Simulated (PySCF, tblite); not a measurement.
**C₅H₁₀BrFSi₂: geometry, infrared bands and NMR shifts**

What infrared bands and NMR shifts should C₅H₁₀BrFSi₂ (`F[C@@H]1[C@H]2C[SiH2][SiH2][C@@H]1[C@H]2Br`) show?

Programs: tblite 0.8.0 and PySCF 2.14.0, with density-fitted response routines of our own. Each step states its level of theory. These are calculated values for one molecule in the gas phase, unless marked as measured. Atoms count from 0, in the outputs and in this text.

## Step 1: The starting structure

19 atoms, charge 0, multiplicity 1; geometry from: force field or distance geometry start.

Bonds of the start (Å): F0–C1 1.39, C1–C2 1.52, C2–C3 1.52, C3–Si4 1.87, Si4–Si5 2.25, Si5–C6 1.87, C6–C7 1.54, C7–Br8 1.92, C6–C1 1.53, C7–C2 1.50, C1–H9 1.10, C2–H10 1.12, C3–H11 1.11, C3–H12 1.10, Si4–H13 1.47, Si4–H14 1.46, Si5–H15 1.47, Si5–H16 1.47, C6–H17 1.06, C7–H18 1.11.

## Step 2: Relaxing the molecule with GFN2-xTB

The job: settings as JSON, then the geometry in Å.

```
{"job": {"kind": "relax", "xc": "GFN2-xTB", "basis": "xTB"}, "charge": 0, "multiplicity": 1}
F     -2.456500    -0.923400    -1.065000
C     -1.166100    -0.484800    -0.800300
C     -0.638900    -0.998300     0.530500
C      0.816900    -1.442100     0.478600
Si     1.898500    -0.060400    -0.180300
Si     0.533800     1.575400    -0.892400
C     -1.144400     0.974100    -0.339900
C     -0.848900     0.392100     1.051300
Br    -2.243200     0.633300     2.355700
H     -0.448700    -0.708500    -1.608300
H     -1.323700    -1.713800     1.054400
H      1.167000    -1.772500     1.483100
H      0.860900    -2.258500    -0.251600
H      2.643100     0.455200     0.980000
H      2.812900    -0.521200    -1.215200
H      0.823300     2.861900    -0.233200
H      0.611300     1.672100    -2.360100
H     -2.005200     1.568500    -0.482500
H      0.098200     0.760100     1.487700
```

On the command line:

```sh
OMP_NUM_THREADS=1 python probes_run.py task.json out
```

This one command runs all jobs of the session in turn.

What it wrote:

```text
step      E/eV     max force
  0    -762.84280    1.990
  1    -763.04240    0.984
  2    -763.14000    0.798
  3    -763.24243    0.603
  4    -763.30948    0.615
  5    -763.34046    0.318
  6    -763.35649    0.271
  7    -763.36952    0.287
  8    -763.38522    0.357
  9    -763.40093    0.281
 10    -763.41243    0.244
 11    -763.42050    0.247
 12    -763.42831    0.235
 13    -763.43600    0.199
 14    -763.44145    0.163
 15    -763.44461    0.113
 16    -763.44658    0.116
 17    -763.44803    0.089
 18    -763.44927    0.079
 19    -763.45050    0.075
 20    -763.45188    0.112
 21    -763.45347    0.123
 22    -763.45509    0.091
 23    -763.45658    0.075
 24    -763.45787    0.078
 25    -763.45891    0.075
 26    -763.45962    0.062
 27    -763.46010    0.048
 28    -763.46051    0.060
 29    -763.46095    0.072
 30    -763.46138    0.051
 31    -763.46173    0.040
 32    -763.46197    0.033
 33    -763.46213    0.034
 34    -763.46224    0.026
 35    -763.46234    0.024
 36    -763.46244    0.027
 37    -763.46255    0.033
 38    -763.46267    0.034
 39    -763.46276    0.022
 40    -763.46282    0.018
 41    -763.46286    0.019
 42    -763.46291    0.019
 43    -763.46298    0.023
 44    -763.46308    0.036
 45    -763.46321    0.041
 46    -763.46338    0.035
 47    -763.46357    0.032
 48    -763.46377    0.030
 49    -763.46394    0.033
 50    -763.46407    0.037
 51    -763.46419    0.033
 52    -763.46433    0.032
 53    -763.46453    0.040
 54    -763.46477    0.036
 55    -763.46498    0.034
 56    -763.46513    0.027
 57    -763.46524    0.026
 58    -763.46537    0.031
 59    -763.46556    0.039
 60    -763.46578    0.043
 61    -763.46598    0.040
 62    -763.46614    0.034
 63    -763.46628    0.027
 64    -763.46639    0.020
 65    -763.46648    0.018
 66    -763.46654    0.019
 67    -763.46661    0.020
 68    -763.46671    0.024
 69    -763.46681    0.026
 70    -763.46691    0.026
 71    -763.46697    0.022
 72    -763.46704    0.020
 73    -763.46714    0.031
 74    -763.46725    0.032
 75    -763.46734    0.023
 76    -763.46739    0.014
 77    -763.46741    0.012
 78    -763.46744    0.013
 79    -763.46748    0.017
 80    -763.46753    0.021
 81    -763.46757    0.016
 82    -763.46758    0.009
```

The steps of the relaxation: (not every step is listed)

```tsv
step	energy from step 0 (eV)	largest force (eV/Å)
0	0.0000	1.9903
1	-0.1996	0.9843
2	-0.2972	0.7976
3	-0.3996	0.6032
4	-0.4667	0.6147
5	-0.4977	0.3184
6	-0.5137	0.2706
7	-0.5267	0.2865
8	-0.5424	0.3572
14	-0.5987	0.1629
20	-0.6091	0.1118
26	-0.6168	0.0619
32	-0.6192	0.0332
38	-0.6199	0.0340
44	-0.6203	0.0361
50	-0.6213	0.0374
56	-0.6223	0.0268
62	-0.6233	0.0342
68	-0.6239	0.0241
74	-0.6245	0.0322
77	-0.6246	0.0121
78	-0.6246	0.0135
79	-0.6247	0.0175
80	-0.6247	0.0207
81	-0.6248	0.0160
82	-0.6248	0.0091
```

Distances of close pairs at the start and the end, largest changes first:

```tsv
bond	before (Å)	after (Å)	change (Å)
Si4–Si5	2.246	2.327	+0.081
C3–Si4	1.874	1.928	+0.053
Si5–C6	1.866	1.912	+0.046
C7–Br8	1.925	1.961	+0.037
C2–C7	1.500	1.535	+0.036
C6–H17	1.056	1.088	+0.033
C2–H10	1.120	1.093	-0.027
C3–H11	1.114	1.092	-0.022
```

The end geometry stands in the next job.

## Step 3: Vibrational analysis with GFN2-xTB

The job: settings as JSON, then the geometry in Å.

```
{"job": {"kind": "ir", "xc": "GFN2-xTB", "basis": "xTB"}, "charge": 0, "multiplicity": 1}
F     -2.456968    -0.901994    -1.058894
C     -1.163126    -0.508671    -0.816903
C     -0.638109    -0.997014     0.542184
C      0.834446    -1.388744     0.535190
Si     2.010172    -0.074516    -0.243630
Si     0.622775     1.674239    -0.900107
C     -1.042394     0.934946    -0.320307
C     -0.895493     0.406604     1.107928
Br    -2.513772     0.537751     2.207924
H     -0.590747    -0.797287    -1.705739
H     -1.250333    -1.789443     0.980609
H      1.134992    -1.592576     1.564687
H      0.928615    -2.335300     0.000164
H      3.006648     0.285951     0.773166
H      2.738410    -0.725546    -1.339160
H      0.787724     2.956282    -0.208141
H      0.498043     1.940427    -2.335647
H     -1.918765     1.550807    -0.513948
H     -0.101921     0.833333     1.723164
```

What it wrote:

```text
mode    cm-1     km/mol
  1      54.0      0.58
  2      87.0      1.33
  3     131.1      0.38
  4     184.8      1.54
  5     201.9      1.43
  6     241.3      3.17
  7     278.2      8.37
  8     323.8      6.17
  9     346.3     40.11
 10     374.9     19.04
 11     436.9      0.18
 12     442.0     13.84
 13     492.6     18.64
 14     551.6      4.18
 15     559.7     18.10
 16     605.0    376.59
 17     626.2     87.78
 18     665.0     22.11
 19     705.7    241.83
 20     753.4     38.92
 21     773.9    184.79
 22     790.1     29.76
 23     800.3    194.13
 24     833.3     60.79
 25     983.9      5.57
 26     990.7     15.07
 27     998.6     33.35
 28    1026.6     18.38
 29    1052.2     43.62
 30    1118.0      2.67
 31    1130.6      3.01
 32    1149.0     18.24
 33    1163.9      3.47
 34    1182.7     23.60
 35    1198.2      9.00
 36    1240.2     50.30
 37    1248.8      7.96
 38    1257.6     24.04
 39    1306.2     10.51
 40    1327.7     17.91
 41    1474.3      3.57
 42    2204.1    135.70
 43    2216.2    166.82
 44    2236.0    432.49
 45    2241.7    374.70
 46    2910.1     55.84
 47    2944.0     22.97
 48    2958.2     30.18
 49    2968.5     32.94
 50    2984.8     10.16
 51    2995.3     14.91
```

Which atoms move in the most intense modes:

```tsv
cm⁻¹	km/mol	atoms
605	376.6	H15 35 %, H16 32 %
706	241.8	Si4 21 %, C3 20 %, H13 19 %, H14 16 %
774	184.8	H15 36 %, H16 35 %, H13 12 %
800	194.1	H13 37 %, H14 37 %, H15 10 %
2204	135.7	H13 65 %, H14 21 %
2216	166.8	H14 67 %, H13 27 %
2236	432.5	H15 87 %
2242	374.7	H16 92 %
```

## Step 4: Nuclear shieldings: PBE0/pcSseg-1

Settings changed since step 3:

```diff
@@ -1,2 +1,2 @@
-{"job": {"kind": "ir", "xc": "GFN2-xTB", "basis": "xTB"}, "charge": 0, "multiplicity": 1}
+{"job": {"kind": "nmr", "xc": "PBE0", "basis": "pcSseg-1"}, "charge": 0, "multiplicity": 1}
 F     -2.456968    -0.901994    -1.058894
```

With the program's defaults for keys left out, this is: GIAO PBE0/pcSseg-1 NMR shielding, non-relativistic, gas phase.

What it wrote:

```text
coarse grid: 76080 points
cycle   1  E = -3448.2443120420  dE = -1.074e-01  |g| = 8.512e-01  |ddm| = 4.142e+00
cycle   2  E = -3448.2186470332  dE =  2.567e-02  |g| = 7.659e-01  |ddm| = 1.048e+00
cycle   3  E = -3448.3021707331  dE = -8.352e-02  |g| = 2.103e-01  |ddm| = 7.322e-01
cycle   4  E = -3448.3086939989  dE = -6.523e-03  |g| = 4.417e-02  |ddm| = 1.558e-01
cycle   5  E = -3448.3089341523  dE = -2.402e-04  |g| = 1.550e-02  |ddm| = 5.276e-02
cycle   6  E = -3448.3089956460  dE = -6.149e-05  |g| = 2.744e-03  |ddm| = 2.108e-02
cycle   7  E = -3448.3089972570  dE = -1.611e-06  |g| = 1.154e-03  |ddm| = 4.338e-03
final grid: 158296 points
cycle   8  E = -3448.3090512629  dE =  2.256e-07  |g| = 1.674e-03  |ddm| = 4.245e-03
cycle   9  E = -3448.3090503793  dE =  8.836e-07  |g| = 2.534e-03  |ddm| = 4.045e-03
cycle  10  E = -3448.3090519373  dE = -1.558e-06  |g| = 1.669e-04  |ddm| = 2.482e-03
cycle  11  E = -3448.3090519437  dE = -6.425e-09  |g| = 2.152e-05  |ddm| = 1.876e-04
cycle  12  E = -3448.3090519438  dE = -9.641e-11  |g| = 8.391e-06  |ddm| = 3.554e-05
converged SCF energy = -3448.3090519438

GIAO shielding tensors (ppm)
atom      isotropic    diamagn.    paramagn.     s11        s22        s33       span
  0 F      363.225     470.760    -107.535    337.135    364.653    387.888     50.753
  1 C       87.033     245.390    -158.357     52.195     67.291    141.613     89.417
  2 C      133.833     248.260    -114.426    114.345    140.561    146.594     32.250
  3 C      169.955     249.303     -79.348    154.045    163.288    192.533     38.488
  4 Si     441.168     878.454    -437.286    419.337    426.928    477.238     57.901
  5 Si     408.819     879.216    -470.397    369.410    400.643    456.405     86.995
  6 C      151.867     253.832    -101.965    131.279    154.044    170.279     39.000
  7 C      122.162     245.775    -123.613     85.421    125.841    155.223     69.802
  8 Br    2027.388    3121.813   -1094.425   1422.367   1710.252   2949.544   1527.177
  9 H       27.269      30.711      -3.442     21.757     28.569     31.480      9.722
 10 H       28.648      31.299      -2.650     23.513     30.408     32.023      8.510
 11 H       29.867      29.490       0.377     24.615     28.486     36.498     11.883
 12 H       29.980      29.546       0.434     24.123     28.231     37.585     13.462
 13 H       27.793      28.080      -0.287     24.262     25.298     33.820      9.558
 14 H       27.822      28.095      -0.273     24.167     25.261     34.037      9.871
 15 H       27.314      28.384      -1.070     23.637     25.247     33.060      9.423
 16 H       27.349      28.450      -1.101     23.458     24.901     33.688     10.230
 17 H       29.184      30.792      -1.608     24.760     29.342     33.450      8.690
 18 H       28.112      30.230      -2.119     21.184     28.195     34.957     13.773
```

Wall time 57 s (1 thread of Arm Neoverse V1, shared host); peak memory 1.1 GiB.

The references, computed at this level on geometries of the same kind, shield at (ppm): 1H TMS 31.72, 13C TMS 186.9, 29Si TMS 349.2, 19F CFCl3 170.9, 79Br HBr 2622. Their shielding less the atom's gives the shift. The references are single molecules in the gas phase, so shifts against H2O, NH3, PH3, H3PO4 or CFCl3 are not on the usual liquid scales and can be off by tens of ppm.

```tsv
atoms	environment	σ (ppm)	δ (ppm)	δ scaled to CDCl3
C1	sp3 CH bonded to F	87.0	99.9	95.6
C7	sp3 CH bonded to Br	122.2	64.8	46.4
C2	sp3 CH in a ring	133.8	53.1	49.9
C6	sp3 CH bonded to Si	151.9	35.1	32.3
C3	sp3 CH2 bonded to Si	170.0	17.0	14.6
H9	hydrogen on an sp3 CH bonded to F	27.27	4.45	4.30
H15	hydrogen on a silicon bonded to C, Si, in a 6-membered ring	27.31	4.40	–
H16	hydrogen on a silicon bonded to C, Si, in a 6-membered ring	27.35	4.37	–
H13	hydrogen on a silicon bonded to C, Si, in a 6-membered ring	27.79	3.92	–
H14	hydrogen on a silicon bonded to C, Si, in a 6-membered ring	27.82	3.90	–
H18	hydrogen on an sp3 CH bonded to Br	28.11	3.61	3.50
H10	hydrogen on an sp3 CH in a ring	28.65	3.07	3.00
H17	hydrogen on an sp3 CH bonded to Si	29.18	2.53	2.49
H11	hydrogen on an sp3 CH2 bonded to Si	29.87	1.85	1.85
H12	hydrogen on an sp3 CH2 bonded to Si	29.98	1.74	1.74
F0	fluorine on an sp3 carbon	363.2	-192.3	–
Si5	silicon bonded to C, Si, 2 H, in a 6-membered ring	408.8	-59.7	–
Si4	silicon bonded to C, Si, 2 H, in a 6-membered ring	441.2	-92.0	–
Br8	bromine bonded to C	2027	595	–
```

The scaled column applies a straight-line fit of computed shieldings to shifts measured in CDCl3, with any fitted terms for Cl, Br or S neighbours, and one for carbons that bear F (root-mean-square error 0.16 ppm for H, 1.9 ppm for C).

The run also stored atomic charges by several schemes (e):

```tsv
atoms	Mulliken	IAO	Hirshfeld	ESP fit
F0	-0.32	-0.32	-0.12	-0.22
C1	0.28	0.18	0.06	-0.01
C2	-0.21	-0.12	-0.04	0.32
C3	-0.41	-0.52	-0.15	-0.40
Si4	0.28	0.42	0.25	0.32
Si5	0.34	0.45	0.25	0.11
C6	-0.39	-0.39	-0.13	0.06
C7	-0.23	-0.14	-0.01	-0.55
Br8	-0.10	-0.07	-0.06	-0.07
```

Mayer bond orders: F0–C1 0.89, C1–C2 0.94, C2–C3 1.02, C3–Si4 0.88, Si4–Si5 0.91, Si5–C6 0.84, C6–C7 0.90, C7–Br8 1.02, C6–C1 0.96, C7–C2 0.88.

Ring of atoms C1, C2, C3, Si4, Si5, C6: NICS(0) -2.1, NICS(1) -5.7, NICS(1)zz -2.9 ppm (means of both faces; NICS(1) differs between them: -7.2 and -4.2).

Ring of atoms C1, C2, C6, C7: NICS(0) 0.9, NICS(1) -0.4, NICS(1)zz 0.2 ppm (means of both faces; NICS(1) differs between them: -1.9 and 1.1).

The two faces differ (NICS(1)zz -5.1 and 5.5 ppm).

## Step 5: Outcome

| quantity | value |
| --- | --- |
| strongest single infrared mode (GFN2-xTB) | 2236 cm⁻¹, 432 km/mol |
| zero-point energy (GFN2-xTB) | 82.6 kcal/mol |
| 13C shifts against TMS (PBE0/pcSseg-1) | 99.9, 64.8, 53.1, 35.1, 17.0 ppm |
| 1H shifts against TMS (PBE0/pcSseg-1) | 4.45, 4.40, 4.37, 3.92, 3.90, 3.61, 3.07, 2.53, 1.85, 1.74 ppm |
| 19F shifts against CFCl3 (PBE0/pcSseg-1) | -192.3 ppm |
| 29Si shifts against TMS (PBE0/pcSseg-1) | -59.7, -92.0 ppm |
| 79Br shifts against HBr (PBE0/pcSseg-1) | 595 ppm |

In words: Over 82 steps the energy fell by 0.625 eV; of the close pairs, Si4–Si5 changed most, 2.246 to 2.327 Å. All 51 modes are real, so the xTB geometry is a minimum. The strongest single mode, at 2236 cm⁻¹, moves mainly H15. Unscaled tight-binding wavenumbers are off by several per cent, some by more. Its intensities can rank the bands wrongly. C7 stands next to heavy halogen, whose spin-orbit shielding this run leaves out, so the computed shift lies too far downfield, most of all for carbon beside Br or I. H9 (hydrogen on an sp3 CH bonded to F) lies farthest downfield among hydrogen, at 4.45 ppm; its carbon carries F, an electronegative neighbour. At PBE0/pcSseg-1: The largest span, 1527 ppm, is at Br8, where the paramagnetic term is -1094 ppm. Spin-orbit coupling is left out, which matters for shieldings and couplings at and beside the heavy atoms.
